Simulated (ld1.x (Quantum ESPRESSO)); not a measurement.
# A PAW potential for thorium, from input to tests, part 2 of 2

Do these settings give a usable potential? It is generated, then checked for transferability, scattering, ghosts and hardness.

ld1.x (Quantum ESPRESSO) 7.5; PBE, scalar-relativistic. Step numbers count through all parts.

### Step 3. Configuration tests

Input file Th.test.in:

```
 &input
   title='Th', zed=90., rel=1, dft='PBE', iswitch=2,
   config='[Rn] 5f0 6d2 7s2 7p0'
 /
 &test
   file_pseudo='Th.UPF', nconf=8,
   configts(1)='5f0 6s2 6p6 6d2 7s2 7p0',
   configts(2)='5f0 6s2 6p6 6d2 7s1 7p0',
   configts(3)='5f0 6s2 6p6 6d2 7s0 7p0',
   configts(4)='5f0 6s2 6p6 6d1 7s0 7p0',
   configts(5)='5f0 6s2 6p6 6d2.5 7s1.5 7p0',
   configts(6)='5f0 6s1 6p6 6d2 7s2 7p0',
   configts(7)='5f0 6s2 6p5 6d2 7s2 7p0',
   configts(8)='5f1 6s2 6p6 6d1 7s1 7p0'
 /
```

Launch:

```
$ ld1.x < Th.test.in > Th.test.out
```

Th.test.out, the pseudopotential blocks, each with the warnings that came before it:

```text
     Warning: n=3, l=1 expected 1 nodes, found 0
     ---------------------- Testing the pseudopotential ----------------------

     Th
     scalar relativistic calculation

     atomic number is 90.00   valence charge is 12.00
     dft =SLA  PW   PBX  PBC   lsd =0 sic =0 latt =0  beta=0.20 tr2=1.0E-14
     mesh =1289 r(mesh) =  99.50325 xmin = -7.00 dx = 0.01250

     n l     nl             e AE (Ry)        e PS (Ry)    De AE-PS (Ry)
     4 3     5F   1( 0.00)       -0.27963       -0.27963        0.00000
     1 0     6S   1( 2.00)       -3.37263       -3.37262       -0.00000
     2 1     6P   1( 6.00)       -1.71462       -1.71456       -0.00005
     3 2     6D   1( 2.00)       -0.22669       -0.22669        0.00000
     2 0     7S   1( 2.00)       -0.32436       -0.32436        0.00000
     3 1     7P   1( 0.00)       -0.09174       -0.09174        0.00000

     eps = 7.3E-16  iter = 10

     Etot =  -52895.233354 Ry,  -26447.616677 Ha, -719676.312686 eV
     Etotps =  -965.659169 Ry,    -482.829585 Ha,  -13138.462319 eV

     Ekin =     143.061513 Ry,      71.530756 Ha,    1946.451039 eV
     Encl =    -258.001389 Ry,    -129.000695 Ha,   -3510.287728 eV
     Ehrt =      56.167174 Ry,      28.083587 Ha,     764.193338 eV
     Ecxc =    -906.886467 Ry,    -453.443234 Ha,  -12338.818969 eV

     ---------------------- End of pseudopotential test ----------------------

     Warning: n=2, l=1 expected 0 nodes, found 1
     ---------------------- Testing the pseudopotential ----------------------

     Th
     scalar relativistic calculation

     atomic number is 90.00   valence charge is 12.00
     dft =SLA  PW   PBX  PBC   lsd =0 sic =0 latt =0  beta=0.20 tr2=1.0E-14
     mesh =1289 r(mesh) =  99.50325 xmin = -7.00 dx = 0.01250

     n l     nl             e AE (Ry)        e PS (Ry)    De AE-PS (Ry)
     4 3     5F   1( 0.00)       -0.71913       -0.71976        0.00063
     1 0     6S   1( 2.00)       -3.81465       -3.81537        0.00072
     2 1     6P   1( 6.00)       -2.15573       -2.15407       -0.00166
     3 2     6D   1( 2.00)       -0.63586       -0.63699        0.00113
     2 0     7S   1( 1.00)       -0.69505       -0.69499       -0.00006
     3 1     7P   1( 0.00)       -0.40335       -0.40700        0.00364

     eps = 4.6E-15  iter = 18

     Etot =  -52894.727230 Ry,  -26447.363615 Ha, -719669.426515 eV
     Etotps =  -965.152733 Ry,    -482.576366 Ha,  -13131.571897 eV
     dEtot_ae =       0.506124 Ry
     dEtot_ps =       0.506437 Ry,   Delta E=      -0.000312 Ry

     Ekin =     142.475051 Ry,      71.237525 Ha,    1938.471815 eV
     Encl =    -252.234399 Ry,    -126.117200 Ha,   -3431.823828 eV
     Ehrt =      51.178501 Ry,      25.589251 Ha,     696.318985 eV
     Ecxc =    -906.571886 Ry,    -453.285943 Ha,  -12334.538869 eV

     ---------------------- End of pseudopotential test ----------------------

     ---------------------- Testing the pseudopotential ----------------------

     Th
     scalar relativistic calculation

     atomic number is 90.00   valence charge is 12.00
     dft =SLA  PW   PBX  PBC   lsd =0 sic =0 latt =0  beta=0.20 tr2=1.0E-14
     mesh =1289 r(mesh) =  99.50325 xmin = -7.00 dx = 0.01250

     n l     nl             e AE (Ry)        e PS (Ry)    De AE-PS (Ry)
     4 3     5F   1( 0.00)       -1.22170       -1.22045       -0.00125
     1 0     6S   1( 2.00)       -4.32149       -4.32124       -0.00025
     2 1     6P   1( 6.00)       -2.65779       -2.66156        0.00377
     3 2     6D   1( 2.00)       -1.09477       -1.09540        0.00063
     2 0     7S   1( 0.00)       -1.10208       -1.10321        0.00112
     3 1     7P   1( 0.00)       -0.75482       -0.78848        0.03366  !

     eps = 1.7E-15  iter = 18

     Etot =  -52893.831816 Ry,  -26446.915908 Ha, -719657.243785 eV
     Etotps =  -964.257461 Ry,    -482.128731 Ha,  -13119.391107 eV
     dEtot_ae =       1.401538 Ry
     dEtot_ps =       1.401708 Ry,   Delta E=      -0.000170 Ry

     Ekin =     141.712451 Ry,      70.856225 Ha,    1928.096114 eV
     Encl =    -245.629533 Ry,    -122.814766 Ha,   -3341.960045 eV
     Ehrt =      45.910600 Ry,      22.955300 Ha,     624.645537 eV
     Ecxc =    -906.250979 Ry,    -453.125489 Ha,  -12330.172712 eV

     ---------------------- End of pseudopotential test ----------------------

     BEWARE! Errors in PS-KS equations
     Warning: n=1, l=0 expected 0 nodes, found 1
     Warning: n=2, l=0 expected 1 nodes, found 4
     Warning: n=3, l=2 expected 0 nodes, found 1
     ---------------------- Testing the pseudopotential ----------------------

     Th
     scalar relativistic calculation

     atomic number is 90.00   valence charge is 12.00
     dft =SLA  PW   PBX  PBC   lsd =0 sic =0 latt =0  beta=0.20 tr2=1.0E-14
     mesh =1289 r(mesh) =  99.50325 xmin = -7.00 dx = 0.01250

     n l     nl             e AE (Ry)        e PS (Ry)    De AE-PS (Ry)
     4 3     5F   1( 0.00)       -1.90252       -1.90252        0.00000
     1 0     6S   1( 2.00)       -5.01115       -5.01115        0.00000
     2 1     6P   1( 6.00)       -3.32403       -1.90848       -1.41556  !
     3 2     6D   1( 1.00)       -1.68119       -1.78666        0.10546  !
     2 0     7S   1( 0.00)       -1.60700       -1.60700        0.00000
     3 1     7P   1( 0.00)       -1.19081       -1.19081        0.00000

     eps = 6.5E-19  iter = 16

     Etot =  -52892.448702 Ry,  -26446.224351 Ha, -719638.425563 eV
     Etotps =  -916.611364 Ry,    -458.305682 Ha,  -12471.132934 eV
     dEtot_ae =       2.784652 Ry
     dEtot_ps =      49.047805 Ry,   Delta E=     -46.263153 Ry

     Ekin =     -23.259824 Ry,     -11.629912 Ha,    -316.466022 eV
     Encl =       0.000000 Ry,       0.000000 Ha,       0.000000 eV
     Ehrt =       0.000000 Ry,       0.000000 Ha,       0.000000 eV
     Ecxc =    -893.351541 Ry,    -446.675770 Ha,  -12154.666912 eV

     ---------------------- End of pseudopotential test ----------------------

     ---------------------- Testing the pseudopotential ----------------------

     Th
     scalar relativistic calculation

     atomic number is 90.00   valence charge is 12.00
     dft =SLA  PW   PBX  PBC   lsd =0 sic =0 latt =0  beta=0.20 tr2=1.0E-14
     mesh =1289 r(mesh) =  99.50325 xmin = -7.00 dx = 0.01250

     n l     nl             e AE (Ry)        e PS (Ry)    De AE-PS (Ry)
     4 3     5F   1( 0.00)       -0.24255       -0.24043       -0.00213
     1 0     6S   1( 2.00)       -3.33311       -3.33134       -0.00177
     2 1     6P   1( 6.00)       -1.67947       -1.67872       -0.00075
     3 2     6D   1( 2.50)       -0.20503       -0.20510        0.00006
     2 0     7S   1( 1.50)       -0.30962       -0.30934       -0.00028
     3 1     7P   1( 0.00)       -0.08520       -0.08520        0.00000

     eps = 7.8E-15  iter = 18

     Etot =  -52895.182904 Ry,  -26447.591452 Ha, -719675.626270 eV
     Etotps =  -965.608669 Ry,    -482.804335 Ha,  -13137.775228 eV
     dEtot_ae =       0.050451 Ry
     dEtot_ps =       0.050500 Ry,   Delta E=      -0.000050 Ry

     Ekin =     143.229763 Ry,      71.614882 Ha,    1948.740202 eV
     Encl =    -258.447477 Ry,    -129.223739 Ha,   -3516.357061 eV
     Ehrt =      56.557792 Ry,      28.278896 Ha,     769.507965 eV
     Ecxc =    -906.948747 Ry,    -453.474374 Ha,  -12339.666333 eV

     ---------------------- End of pseudopotential test ----------------------
```

4 tests gave no usable energy difference (5f0 6s2 6p6 6d1 7s0 7p0; 5f0 6s1 6p6 6d2 7s2 7p0; 5f0 6s2 6p5 6d2 7s2 7p0; 5f1 6s2 6p6 6d1 7s1 7p0); the test run stopped with "negative rho".

Excitation and ionisation energies from 5f0 6s2 6p6 6d2 7s2 7p0, with the error of the potential. A star marks tests that logged a warning.

```tsv
valence configuration	charge	ΔE all-electron (eV)	error AE − PS (meV)
5f0 6s2 6p6 6d2 7s1 7p0 *	+1	6.886	-4.2
5f0 6s2 6p6 6d2 7s0 7p0	+2	19.069	-2.3
5f0 6s2 6p6 6d2.5 7s1.5 7p0	0	0.686	-0.7
```

### Step 4. Does it scatter like the atom?

Taken from the files of the generation run. The phase is arctan(r·u′/u) with u = r·R, unwrapped, with energies in Ry. A pole is an energy at which the radial function vanishes at the test radius. The pseudo phase is shifted by a multiple of π to meet the all-electron one at the reference energy. Levels narrower than the energy grid can be missing from the poles. Where the grid stepped over a known ghost or core level, its pole and its step of π were put in at the level's energy. The last column is the largest difference on the grid between −1 and +1 Ry.

```tsv
channel	radius (bohr)	reference (Ry)	poles AE	poles PS	window around the reference with phases within 0.05 rad (Ry)	largest difference near zero (rad)
s	5.37	-0.32	-0.12, 1.81, 4.78	-2.50, -0.12, 2.03	-2.5 to 0.5	0.362
p	5.37	-0.09	0.40, 2.56	0.23, 0.61, 2.99	below 0.2	3.058
d	5.37	-0.23	-0.16, 1.32, 3.77	-0.16, 1.03, 1.40, 4.22	below 1.0	0.032
f	5.37	-0.28	-0.27, 1.04, 2.90	-0.27, 1.04, 2.90	below 4.0	0.000
```

Phases (rad) along the scan:

| E (Ry) | p AE | p PS | f AE | f PS |
| --- | --- | --- | --- | --- |
| -5.00 | 1.486 | 1.486 | 1.489 | 1.489 |
| -4.48 | 1.481 | 1.481 | 1.484 | 1.484 |
| -3.96 | 1.475 | 1.474 | 1.479 | 1.479 |
| -3.44 | 1.467 | 1.467 | 1.473 | 1.473 |
| -2.92 | 1.457 | 1.457 | 1.465 | 1.465 |
| -2.40 | 1.444 | 1.444 | 1.455 | 1.455 |
| -1.88 | 1.424 | 1.423 | 1.441 | 1.441 |
| -1.36 | 1.397 | 1.396 | 1.421 | 1.421 |
| -0.84 | 1.331 | 1.329 | 1.386 | 1.386 |
| -0.32 | 1.020 | 1.014 | 1.259 | 1.259 |
| 0.20 | -1.437 | -1.505 | -2.119 | -2.119 |
| 0.72 | -1.694 | -4.752 | -4.488 | -4.488 |
| 1.24 | -2.282 | -4.948 | -4.790 | -4.790 |
| 1.76 | -4.505 | -7.044 | -5.383 | -5.382 |
| 2.28 | -4.671 | -7.733 | -7.695 | -7.694 |
| 2.80 | -4.743 | -7.832 | -7.838 | -7.838 |
| 3.32 | -4.824 | -7.889 | -7.920 | -7.919 |
| 3.84 | -5.175 | -7.961 | -8.110 | -8.101 |
| 4.36 | -7.606 | -8.225 | -10.661 | -10.633 |
| 4.88 | -7.778 | -10.688 | -10.918 | -10.913 |

### Step 5. Plane-wave convergence, by spherical Bessel functions

This step uses the generator's waves and projectors in a separate script. Basis: spherical Bessel functions vanishing at 20 bohr, q² up to the cutoff; potential fixed at the reference.

All-electron valence levels (Ry): 6s -3.3726, 7s -0.3244, 6p -1.7146, 7p -0.0917, 6d -0.2267, 5f -0.2796. The lowest levels of each channel (Ry) by cutoff; the last column sums, over occupied levels, occupation times the distance from the level at 400 Ry. A positive value at high cutoff is not a bound level.

| cutoff (Ry) | s #1 | s #2 | s #3 | p #1 | p #2 | d #1 | f #1 | Σ f·Δε (mRy) |
| --- | --- | --- | --- | --- | --- | --- | --- | --- |
| 8 | -3.3724 | -0.3177 | -0.0001 | -1.7146 | -0.0917 | -0.2266 | 0.0937 | 14.0 |
| 10 | -3.3725 | -0.3232 | -0.0006 | -1.7146 | -0.0917 | -0.2266 | 0.0933 | 2.9 |
| 12 | -3.3726 | -0.3242 | -0.0006 | -1.7146 | -0.0917 | -0.2267 | 0.0920 | 0.4 |
| 15 | -3.3726 | -0.3243 | -0.0007 | -1.7146 | -0.0917 | -0.2267 | -0.0207 | 0.1 |
| 18 | -3.3726 | -0.3708 | -0.3243 | -1.7146 | -0.0917 | -0.2267 | -0.1472 | 0.2 |
| 400 | -3.3726 | -2.4996 | -0.3244 | -1.7146 | -0.0917 | -0.2267 | -0.2797 | 0.0 |

The sum stays within 10 mRy from 10 Ry and within 1 mRy from 12 Ry. The sum leaves out empty levels, which can need more. Ghost test: ghost state, bound below the all-electron valence or empty levels of the same l: s at -34.0 eV.

### Step 6. Results

This closing draws on all 2 parts.

| quantity | value |
| --- | --- |
| cutoffs for 10 and 1 mRy, occupied levels | 10 Ry and 12 Ry |
| bound ghosts | s at -34.01 eV |
| largest test error (AE − PS) | -4.2 meV, for 5f0 6s2 6p6 6d2 7s1 7p0 (one of 3 tests with a warning) (4 tests unsolved) |
| largest phase difference near zero energy, channels read | 3.058 rad |
| lowest eigenvalue of the overlap (Bessel basis) | 0.024 (s) |

A bound ghost (s) makes it unfit for use: electrons can fall into a state that the atom doesn't have. By total energies transferability is very good where solved: the largest error is 4.2 meV on 6.9 eV, for 5f0 6s2 6p6 6d2 7s1 7p0. Atomic tests can pass in spite of a ghost, since they solve only for the levels asked. The test run broke off, so later configurations gave nothing; the verdict rests on few tests. The potential is soft on the atom at that tolerance: the looser tolerance needs 10 Ry. The slowest occupied level is 7s: taken alone it needs 12 Ry to come within 1 mRy, against 8 Ry for 6s. That counts occupied waves only; other projectors can need more. Of the channels read, p scatters worst near zero energy, by up to 3.06 rad. A step near π is an extra or missing state, not a misfit of shape. 

The calculation behind this took 3 s of wall time on one thread (processor not recorded).
